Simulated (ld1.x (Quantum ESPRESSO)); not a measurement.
# Vanadium: generating and testing a PAW potential

Task: generate the file, and judge it by its errors in other configurations, its logarithmic derivatives, its ghosts and its cutoff.

Method: ld1.x (Quantum ESPRESSO) 7.5, PBEsol, scalar-relativistic.

### Step 1. The atom and the settings

Typed settings, in words:

```
element                 : vanadium (V, Z = 23)
type                    : PAW
frozen core             : [Ne]
valence charge          : 13
reference configuration : 3s2 3p6 3d3 4s2 4p0
partial waves           : 3s (bound): rcut 1.35, rcutus 1.60 bohr; 4s (bound): rcut 1.35, rcutus 1.60 bohr; 3p (bound): rcut 1.40, rcutus 1.65 bohr; 4p (bound, empty): rcut 1.40, rcutus 1.65 bohr; 3d (bound): rcut 1.10, rcutus 1.20 bohr; 3d channel at 0.1 Ry: rcut 1.10, rcutus 1.20 bohr
local potential         : all-electron potential smoothed inside 1.40 bohr (lloc = -1)
core correction         : Bessel-smoothed model core, default radius (core density twice the valence density)
augmentation charge     : PSQ, inside the norm-conserving radii
```

The nodes and maxima of the atom's own shells, from an earlier all-electron run, set the scale for the radii.

All-electron outer shells of the reference configuration (PBEsol, scalar-relativistic, ld1.x):

| shell | level (eV) | outermost node (bohr) | outermost maximum (bohr) |
| --- | --- | --- | --- |
| 2s | -601.89 | 0.09 | 0.26 |
| 2p | -502.79 | – | 0.21 |
| 3s | -70.03 | 0.38 | 0.82 |
| 3p | -43.95 | 0.35 | 0.84 |
| 3d | -5.18 | – | 0.90 |
| 4s | -4.72 | 1.17 | 2.76 |
| 4p | -1.43 | 1.30 | 3.63 |

### Step 2. The generation run

The input, V.in:

```
 &input
   title='V', zed=23., rel=1, dft='PBESOL', iswitch=3,
   config='[Ar] 3d3 4s2 4p0',
   nld=3, rlderiv=1.80, eminld=-7.0, emaxld=5.0, deld=0.02
 /
 &inputp
   pseudotype=3, lpaw=.true., tm=.true., lloc=-1, rcloc=1.40,
   nlcc=.true., new_core_ps=.true.,
   which_augfun='PSQ', rmatch_augfun_nc=.true.,
   file_pseudopw='V.UPF', file_wfcaegen='ae.wfc', file_wfcncgen='nc.wfc', file_beta='beta', file_chi='chi', file_wfcusgen='us.wfc'
 /
6
3S  1  0   2.00   0.00  1.35  1.60  0.0
4S  2  0   2.00   0.00  1.35  1.60  0.0
3P  2  1   6.00   0.00  1.40  1.65  0.0
4P  3  1   0.00   0.00  1.40  1.65  0.0
3D  3  2   3.00   0.00  1.10  1.20  0.0
3D  3  2   0.00   0.10  1.10  1.20  0.0
 &test
   configts(1)='3s2 3p6 3d3 4s2 4p0'
 /
```

On the command line:

```console
$ ld1.x < V.in > V.out
```

The output, V.out (without the banner and most projector matrices):

```text
     Program LD1 v.7.5
     --------------------------- All-electron run ----------------------------

     V
     scalar relativistic calculation

     atomic number is 23.00
     dft =PBESOL   lsd =0 sic =0 latt =0  beta=0.20 tr2=1.0E-14
     Exchange-correlation= PBESOL
                           (   1   4  10   8   0   0   0)
     mesh =1181 r(mesh) = 100.93793 a.u. xmin = -7.00 dx = 0.01250
     1 Ry =  13.60569312 eV, c = 137.03599908

     n l     nl                  e(Ry)          e(Ha)          e(eV)
     1 0     1S 1( 2.00)      -393.8337      -196.9169     -5358.3810
     2 0     2S 1( 2.00)       -44.2380       -22.1190      -601.8891
     2 1     2P 1( 6.00)       -36.9544       -18.4772      -502.7899
     3 0     3S 1( 2.00)        -5.1474        -2.5737       -70.0346
     3 1     3P 1( 6.00)        -3.2300        -1.6150       -43.9468
     3 2     3D 1( 3.00)        -0.3810        -0.1905        -5.1837
     4 0     4S 1( 2.00)        -0.3466        -0.1733        -4.7157
     4 1     4P 1( 0.00)        -0.1048        -0.0524        -1.4254

     final scf error:  4.9E-15 reached in  28 iterations

     Etot =   -1895.971570 Ry,    -947.985785 Ha,  -25796.007356 eV

     Ekin =    1913.287696 Ry,     956.643848 Ha,   26031.605244 eV
     Encl =   -4514.877961 Ry,   -2257.438980 Ha,  -61428.044020 eV
     Eh   =     793.754128 Ry,     396.877064 Ha,   10799.575083 eV
     Exc  =     -88.135434 Ry,     -44.067717 Ha,   -1199.143662 eV

     normalization and overlap integrals

     s(1S/1S) =  1.000000  <r> =   0.0665  <r2> =    0.0059  r(max) =   0.0435
     s(2S/2S) =  1.000000  <r> =   0.3085  <r2> =    0.1125  r(max) =   0.2565
     s(2P/2P) =  1.000000  <r> =   0.2743  <r2> =    0.0927  r(max) =   0.2074
     s(3S/3S) =  1.000000  <r> =   0.9493  <r2> =    1.0402  r(max) =   0.8204
     s(3P/3P) =  1.000000  <r> =   1.0173  <r2> =    1.2210  r(max) =   0.8411
     s(3D/3D) =  1.000000  <r> =   1.4493  <r2> =    2.8542  r(max) =   0.8954
     s(4S/4S) =  1.000000  <r> =   3.3373  <r2> =   12.8724  r(max) =   2.7580
     s(4P/4P) =  1.000000  <r> =   4.6680  <r2> =   25.8837  r(max) =   3.6310

     ------------------------ End of All-electron run ------------------------

     --------------------- Generating PAW atomic setup --------------------

      Generating local potential from pseudized AE potential:
      Matching radius rcloc =   1.4000

      Local pseudo, rcloc= 1.404 Estimated cut-off energy=    12.55 Ry

      Computing core charge for nlcc:

       r > 0.48 : true rho core
      Core charge pseudized with two Bessel functions
      Integrated core pseudo-charge :   6.55
      Wfc-us  3S rcutus= 1.591  Estimated cut-off energy=    21.45 Ry
      Wfc-us  4S rcutus= 1.591  Estimated cut-off energy=    43.90 Ry
      Wfc-us  3P rcutus= 1.632  Estimated cut-off energy=    31.52 Ry
      Wfc-us  4P rcutus= 1.632  Estimated cut-off energy=    58.54 Ry
      Wfc-us  3D rcutus= 1.209  Estimated cut-off energy=    77.28 Ry
      Wfc-us  3D rcutus= 1.209  Estimated cut-off energy=    78.91 Ry

     Required augmentation: PSQ   radius:    1.650000

     Q pseudized with Bessel functions
     Expected ecutrho=     342.1138 due to l1=  2   l2=  2

     Estimated PAW energy = -211.342320 Ryd

     The PAW screened D coefficients
     4.16587     2.55249     0.00000     0.00000     0.00000     0.00000
     2.55249     1.03630     0.00000     0.00000     0.00000     0.00000
     0.00000     0.00000    -1.25458     0.11543     0.00000     0.00000
     0.00000     0.00000     0.11543    -0.04868     0.00000     0.00000
     0.00000     0.00000     0.00000     0.00000    -1.52442    -1.10540
     0.00000     0.00000     0.00000     0.00000    -1.10540    -0.80009

     The PAW descreened D coefficients (US)
     0.70726    -0.23521     0.00000     0.00000     0.00000     0.00000
    -0.23521    -0.76918     0.00000     0.00000     0.00000     0.00000
     0.00000     0.00000     0.75771    -0.27878     0.00000     0.00000
     0.00000     0.00000    -0.27878    -0.55862     0.00000     0.00000
     0.00000     0.00000     0.00000     0.00000    -0.00814     0.04289
     0.00000     0.00000     0.00000     0.00000     0.04289     0.06945

     ------------------- End of pseudopotential generation -------------------

     [... the all-electron block is printed once more ...]


     Computing logarithmic derivative in   1.79190
     Computing logarithmic derivative in   1.79190
     Computing the partial wave expansion
     R is outside the sphere for l=    0 j= 0.00
     R is outside the sphere for l=    0 j= 0.00
     R is outside the sphere for l=    1 j= 0.00
     R is outside the sphere for l=    1 j= 0.00
     R is outside the sphere for l=    2 j= 0.00
     R is outside the sphere for l=    2 j= 0.00

     ---------------------- Testing the pseudopotential ----------------------

     V
     scalar relativistic calculation

     atomic number is 23.00   valence charge is 13.00
     dft = SLA  PW   PSX  PSC   lsd =0 sic =0 latt =0  beta=0.20 tr2=1.0E-14
     mesh =1181 r(mesh) = 100.93793 xmin = -7.00 dx = 0.01250

     n l     nl             e AE (Ry)        e PS (Ry)    De AE-PS (Ry)
     1 0     3S   1( 2.00)       -5.14744       -5.14741       -0.00003
     2 1     3P   1( 6.00)       -3.23003       -3.23000       -0.00003
     3 2     3D   1( 3.00)       -0.38100       -0.38098       -0.00002
     2 0     4S   1( 2.00)       -0.34660       -0.34659       -0.00001
     3 1     4P   1( 0.00)       -0.10476       -0.10476       -0.00000

     eps = 2.2E-15  iter =  6

     Etot =   -1895.971570 Ry,    -947.985785 Ha,  -25796.007356 eV
     Etotps =  -211.342310 Ry,    -105.671155 Ha,   -2875.458613 eV

     Ekin =     166.520690 Ry,      83.260345 Ha,    2265.629407 eV
     Encl =    -406.165926 Ry,    -203.082963 Ha,   -5526.168949 eV
     Ehrt =     116.438466 Ry,      58.219233 Ha,    1584.226030 eV
     Ecxc =     -88.135539 Ry,     -44.067770 Ha,   -1199.145101 eV
     (Ecc =     -26.779525 Ry,     -13.389762 Ha,    -364.353999 eV)

     ---------------------- End of pseudopotential test ----------------------
```

Run time: 3.1 s. Hardware: 1 thread of Intel Xeon 6975P-C, shared host. This counts the later configuration tests of the new file too.

Partial waves on a coarse radial grid (AE all-electron, PS pseudo):

```tsv
r (bohr)	3s AE	3s PS	4s AE	4s PS
0.082	0.0446	0.2142	-0.0112	-0.1348
0.165	-0.5243	0.4231	0.1404	-0.2617
0.248	-0.5583	0.6165	0.1446	-0.3704
0.330	-0.2480	0.7858	0.0551	-0.4533
0.413	0.1701	0.9298	-0.0609	-0.5079
0.495	0.5477	1.0413	-0.1604	-0.5310
0.578	0.8380	1.1207	-0.2289	-0.5241
0.660	1.0235	1.1656	-0.2615	-0.4905
0.742	1.1197	1.1787	-0.2629	-0.4352
0.825	1.1453	1.1620	-0.2389	-0.3630
0.908	1.1194	1.1196	-0.1962	-0.2808
0.990	1.0601	1.0571	-0.1417	-0.1955
1.072	0.9809	0.9797	-0.0799	-0.1108
1.155	0.8907	0.8918	-0.0139	-0.0291
1.238	0.7975	0.7997	0.0527	0.0469
1.320	0.7072	0.7091	0.1170	0.1156
1.402	0.6216	0.6227	0.1784	0.1784
1.485	0.5417	0.5419	0.2365	0.2366
1.568	0.4691	0.4691	0.2902	0.2902
1.650	0.4050	0.4050	0.3385	0.3385
1.733	0.3475	0.3475	0.3825	0.3825
1.815	0.2978	0.2978	0.4212	0.4212
1.898	0.2538	0.2538	0.4558	0.4558
1.980	0.2163	0.2163	0.4856	0.4856
2.062	0.1839	0.1839	0.5114	0.5114
2.145	0.1558	0.1558	0.5335	0.5335
```

### Step 3. Transferability test

The input, V.test.in:

```
 &input
   title='V', zed=23., rel=1, dft='PBESOL', iswitch=2,
   config='[Ar] 3d3 4s2 4p0'
 /
 &test
   file_pseudo='V.UPF', nconf=8,
   configts(1)='3s2 3p6 3d3 4s2 4p0',
   configts(2)='3s2 3p6 3d3 4s1 4p0',
   configts(3)='3s2 3p6 3d3 4s0 4p0',
   configts(4)='3s2 3p6 3d2 4s0 4p0',
   configts(5)='3s2 3p6 3d3 4s0 4p1',
   configts(6)='3s1 3p6 3d3 4s2 4p0',
   configts(7)='3s2 3p6 3d3.5 4s1.5 4p0',
   configts(8)='3s2 3p6 3d2 4s2 4p1'
 /
```

On the command line:

```console
$ ld1.x < V.test.in > V.test.out
```

V.test.out, the pseudopotential blocks:

```text
     ---------------------- Testing the pseudopotential ----------------------

     V
     scalar relativistic calculation

     atomic number is 23.00   valence charge is 13.00
     dft =SLA  PW   PSX  PSC   lsd =0 sic =0 latt =0  beta=0.20 tr2=1.0E-14
     mesh =1181 r(mesh) = 100.93793 xmin = -7.00 dx = 0.01250

     n l     nl             e AE (Ry)        e PS (Ry)    De AE-PS (Ry)
     1 0     3S   1( 2.00)       -5.14744       -5.14741       -0.00003
     2 1     3P   1( 6.00)       -3.23003       -3.23000       -0.00003
     3 2     3D   1( 3.00)       -0.38100       -0.38098       -0.00002
     2 0     4S   1( 2.00)       -0.34660       -0.34659       -0.00001
     3 1     4P   1( 0.00)       -0.10476       -0.10476       -0.00000

     eps = 2.4E-15  iter =  6

     Etot =   -1895.971570 Ry,    -947.985785 Ha,  -25796.007356 eV
     Etotps =  -211.342310 Ry,    -105.671155 Ha,   -2875.458614 eV

     Ekin =     166.520690 Ry,      83.260345 Ha,    2265.629407 eV
     Encl =    -406.165926 Ry,    -203.082963 Ha,   -5526.168950 eV
     Ehrt =     116.438466 Ry,      58.219233 Ha,    1584.226030 eV
     Ecxc =     -88.135539 Ry,     -44.067770 Ha,   -1199.145101 eV
     (Ecc =     -26.779525 Ry,     -13.389762 Ha,    -364.353999 eV)

     ---------------------- End of pseudopotential test ----------------------

     ---------------------- Testing the pseudopotential ----------------------

     V
     [...]
     n l     nl             e AE (Ry)        e PS (Ry)    De AE-PS (Ry)
     1 0     3S   1( 2.00)       -5.70658       -5.70673        0.00015
     2 1     3P   1( 6.00)       -3.78986       -3.79017        0.00032
     3 2     3D   1( 3.00)       -0.93007       -0.93015        0.00008
     2 0     4S   1( 1.00)       -0.80127       -0.80127       -0.00001
     3 1     4P   1( 0.00)       -0.50029       -0.50044        0.00015

     eps = 5.6E-15  iter = 15

     Etot =   -1895.401986 Ry,    -947.700993 Ha,  -25788.257764 eV
     Etotps =  -210.772687 Ry,    -105.386344 Ha,   -2867.708505 eV
     dEtot_ae =       0.569584 Ry
     dEtot_ps =       0.569622 Ry,   Delta E=      -0.000038 Ry

     [...]
     ---------------------- End of pseudopotential test ----------------------

     ---------------------- Testing the pseudopotential ----------------------

     V
     [...]
     n l     nl             e AE (Ry)        e PS (Ry)    De AE-PS (Ry)
     1 0     3S   1( 2.00)       -6.35983       -6.36010        0.00026
     2 1     3P   1( 6.00)       -4.44263       -4.44314        0.00051
     3 2     3D   1( 3.00)       -1.56314       -1.56328        0.00014
     2 0     4S   1( 0.00)       -1.29150       -1.29152        0.00002
     3 1     4P   1( 0.00)       -0.93631       -0.93755        0.00124

     eps = 9.1E-16  iter = 10

     Etot =   -1894.358087 Ry,    -947.179044 Ha,  -25774.054802 eV
     Etotps =  -209.728705 Ry,    -104.864352 Ha,   -2853.504398 eV
     dEtot_ae =       1.613483 Ry
     dEtot_ps =       1.613605 Ry,   Delta E=      -0.000122 Ry

     [...]
     ---------------------- End of pseudopotential test ----------------------

     ---------------------- Testing the pseudopotential ----------------------

     V
     [...]
     n l     nl             e AE (Ry)        e PS (Ry)    De AE-PS (Ry)
     1 0     3S   1( 2.00)       -7.61131       -7.60851       -0.00280
     2 1     3P   1( 6.00)       -5.67140       -5.66634       -0.00506  !
     3 2     3D   1( 2.00)       -2.71285       -2.71038       -0.00246
     2 0     4S   1( 0.00)       -2.01921       -2.01859       -0.00062
     3 1     4P   1( 0.00)       -1.58483       -1.60517        0.02034  !

     eps = 5.1E-15  iter = 12

     Etot =   -1892.237664 Ry,    -946.118832 Ha,  -25745.204971 eV
     Etotps =  -207.609404 Ry,    -103.804702 Ha,   -2824.669846 eV
     dEtot_ae =       3.733906 Ry
     dEtot_ps =       3.732906 Ry,   Delta E=       0.001001 Ry

     [...]
     ---------------------- End of pseudopotential test ----------------------

     ---------------------- Testing the pseudopotential ----------------------

     V
     [...]
     n l     nl             e AE (Ry)        e PS (Ry)    De AE-PS (Ry)
     1 0     3S   1( 2.00)       -5.80030       -5.79868       -0.00162
     2 1     3P   1( 6.00)       -3.88313       -3.88269       -0.00044
     3 2     3D   1( 3.00)       -1.01555       -1.01417       -0.00138
     2 0     4S   1( 0.00)       -0.85253       -0.85184       -0.00069
     3 1     4P   1( 1.00)       -0.54883       -0.54878       -0.00004

     eps = 9.7E-15  iter = 16

     Etot =   -1895.099578 Ry,    -947.549789 Ha,  -25784.143292 eV
     Etotps =  -210.470635 Ry,    -105.235318 Ha,   -2863.598875 eV
     dEtot_ae =       0.871993 Ry
     dEtot_ps =       0.871675 Ry,   Delta E=       0.000318 Ry

     [...]
     ---------------------- End of pseudopotential test ----------------------

     ---------------------- Testing the pseudopotential ----------------------

     V
     [...]
     n l     nl             e AE (Ry)        e PS (Ry)    De AE-PS (Ry)
     1 0     3S   1( 1.00)       -6.24973       -6.24931       -0.00042
     2 1     3P   1( 6.00)       -4.31033       -4.30742       -0.00291
     3 2     3D   1( 3.00)       -1.36852       -1.36736       -0.00117
     2 0     4S   1( 2.00)       -0.93368       -0.93366       -0.00001
     3 1     4P   1( 0.00)       -0.59115       -0.59548        0.00433

     eps = 4.8E-15  iter = 20

     Etot =   -1890.295242 Ry,    -945.147621 Ha,  -25718.776981 eV
     Etotps =  -205.665637 Ry,    -102.832818 Ha,   -2798.223540 eV
     dEtot_ae =       5.676328 Ry
     dEtot_ps =       5.676673 Ry,   Delta E=      -0.000345 Ry

     [...]
     ---------------------- End of pseudopotential test ----------------------

     ---------------------- Testing the pseudopotential ----------------------

     V
     [...]
     n l     nl             e AE (Ry)        e PS (Ry)    De AE-PS (Ry)
     1 0     3S   1( 2.00)       -4.99675       -4.99737        0.00062
     2 1     3P   1( 6.00)       -3.08555       -3.08687        0.00132
     3 2     3D   1( 3.50)       -0.26637       -0.26666        0.00029
     2 0     4S   1( 1.50)       -0.31267       -0.31259       -0.00009
     3 1     4P   1( 0.00)       -0.08798       -0.08804        0.00005

     eps = 8.0E-15  iter = 16

     Etot =   -1895.967749 Ry,    -947.983874 Ha,  -25795.955359 eV
     Etotps =  -211.338536 Ry,    -105.669268 Ha,   -2875.407270 eV
     dEtot_ae =       0.003822 Ry
     dEtot_ps =       0.003774 Ry,   Delta E=       0.000048 Ry

     [...]
     ---------------------- End of pseudopotential test ----------------------

     ---------------------- Testing the pseudopotential ----------------------

     V
     [...]
     n l     nl             e AE (Ry)        e PS (Ry)    De AE-PS (Ry)
     1 0     3S   1( 2.00)       -5.63345       -5.62634       -0.00711  !
     2 1     3P   1( 6.00)       -3.69890       -3.69163       -0.00727  !
     3 2     3D   1( 2.00)       -0.78132       -0.77560       -0.00572  !
     2 0     4S   1( 2.00)       -0.48245       -0.48096       -0.00149
     3 1     4P   1( 1.00)       -0.19014       -0.19042        0.00027

     eps = 8.5E-15  iter = 13

     Etot =   -1895.545078 Ry,    -947.772539 Ha,  -25790.204636 eV
     Etotps =  -210.917605 Ry,    -105.458802 Ha,   -2869.680204 eV
     dEtot_ae =       0.426492 Ry
     dEtot_ps =       0.424705 Ry,   Delta E=       0.001787 Ry

     [...]
     ---------------------- End of pseudopotential test ----------------------
```

The tests as a table, with energies relative to 3s2 3p6 3d3 4s2 4p0.

```tsv
valence configuration	charge	ΔE all-electron (eV)	error AE − PS (meV)
3s2 3p6 3d3 4s1 4p0	+1	7.750	-0.5
3s2 3p6 3d3 4s0 4p0	+2	21.953	-1.7
3s2 3p6 3d2 4s0 4p0	+3	50.802	+14
3s2 3p6 3d3 4s0 4p1	+1	11.864	+4.3
3s1 3p6 3d3 4s2 4p0	+1	77.230	-4.7
3s2 3p6 3d3.5 4s1.5 4p0	0	0.052	+0.7
3s2 3p6 3d2 4s2 4p1	0	5.803	+24
```

### Step 4. Does it scatter like the atom?

Taken from the files of the generation run. The phase is arctan(r·u′/u) with u = r·R, unwrapped, with energies in Ry. A pole is an energy at which the radial function vanishes at the test radius. The pseudo phase is shifted by a multiple of π to meet the all-electron one at the reference energy. Levels narrower than the energy grid can be missing from the poles. Left out: p, where the overlap operator is not positive , so their phases aren't trusted. The last column is the largest difference on the grid between −1 and +1 Ry.

| channel | radius (bohr) | reference (Ry) | poles AE | poles PS | window around the reference with phases within 0.05 rad (Ry) | largest difference near zero (rad) |
| --- | --- | --- | --- | --- | --- | --- |
| s | 1.79 | -0.35 | -4.73 | -4.73 | the whole range | 0.000 |
| d | 1.79 | -0.38 | 0.64 | 0.64 | the whole range | 0.000 |

Phases (rad) along the scan:

```tsv
E (Ry)	s AE	s PS	d AE	d PS
-7.00	1.254	1.254	1.357	1.357
-6.48	1.188	1.188	1.348	1.348
-5.96	1.008	1.008	1.338	1.338
-5.44	-0.348	-0.348	1.326	1.326
-4.92	-1.487	-1.487	1.312	1.312
-4.40	-1.652	-1.651	1.295	1.295
-3.88	-1.720	-1.720	1.274	1.274
-3.36	-1.764	-1.764	1.246	1.246
-2.84	-1.800	-1.800	1.208	1.208
-2.32	-1.835	-1.835	1.151	1.151
-1.80	-1.872	-1.872	1.054	1.054
-1.28	-1.915	-1.915	0.841	0.840
-0.76	-1.968	-1.968	0.147	0.147
-0.24	-2.037	-2.037	-1.041	-1.041
0.28	-2.135	-2.135	-1.450	-1.450
0.80	-2.281	-2.280	-1.608	-1.608
1.32	-2.516	-2.514	-1.701	-1.701
1.84	-2.896	-2.891	-1.775	-1.775
2.36	-3.398	-3.388	-1.846	-1.846
2.88	-3.833	-3.822	-1.928	-1.928
3.40	-4.113	-4.103	-2.037	-2.037
3.92	-4.284	-4.275	-2.204	-2.203
4.44	-4.394	-4.386	-2.491	-2.487
4.96	-4.470	-4.462	-2.997	-2.985
```

### Step 5. Plane-wave convergence, by spherical Bessel functions

This step uses the generator's waves and projectors in a separate script. Basis: spherical Bessel functions vanishing at 20 bohr, q² up to the cutoff; potential fixed at the reference.

No cutoffs are read. The overlap operator is not positive in p (lowest eigenvalue -0.895), so the test is not defined there. The ghost test is not conclusive.

### Step 6. Outcome

| quantity | value |
| --- | --- |
| cutoffs | not determined |
| bound ghosts | not determined |
| largest test error (AE − PS) | +24 meV, for 3s2 3p6 3d2 4s2 4p1 |
| largest phase difference near zero energy, channels read | 0.000 rad |
| lowest eigenvalue of the overlap (Bessel basis) | -0.895 (p) |
| density cutoff estimated by the generator | 342 Ry |

In words: The overlap operator is not positive definite in p, so a plane-wave run would break down once the basis is large enough. The worst unpolarised test, 3s2 3p6 3d2 4s2 4p1, is off by 24 meV on 5.8 eV; by total energies transferability rates as good. No cutoffs are read. Ghosts could not be judged. Near zero energy the phases of the channels with partial waves that could be evaluated agree within 0.001 rad. All of this concerns the isolated atom, not yet a solid.
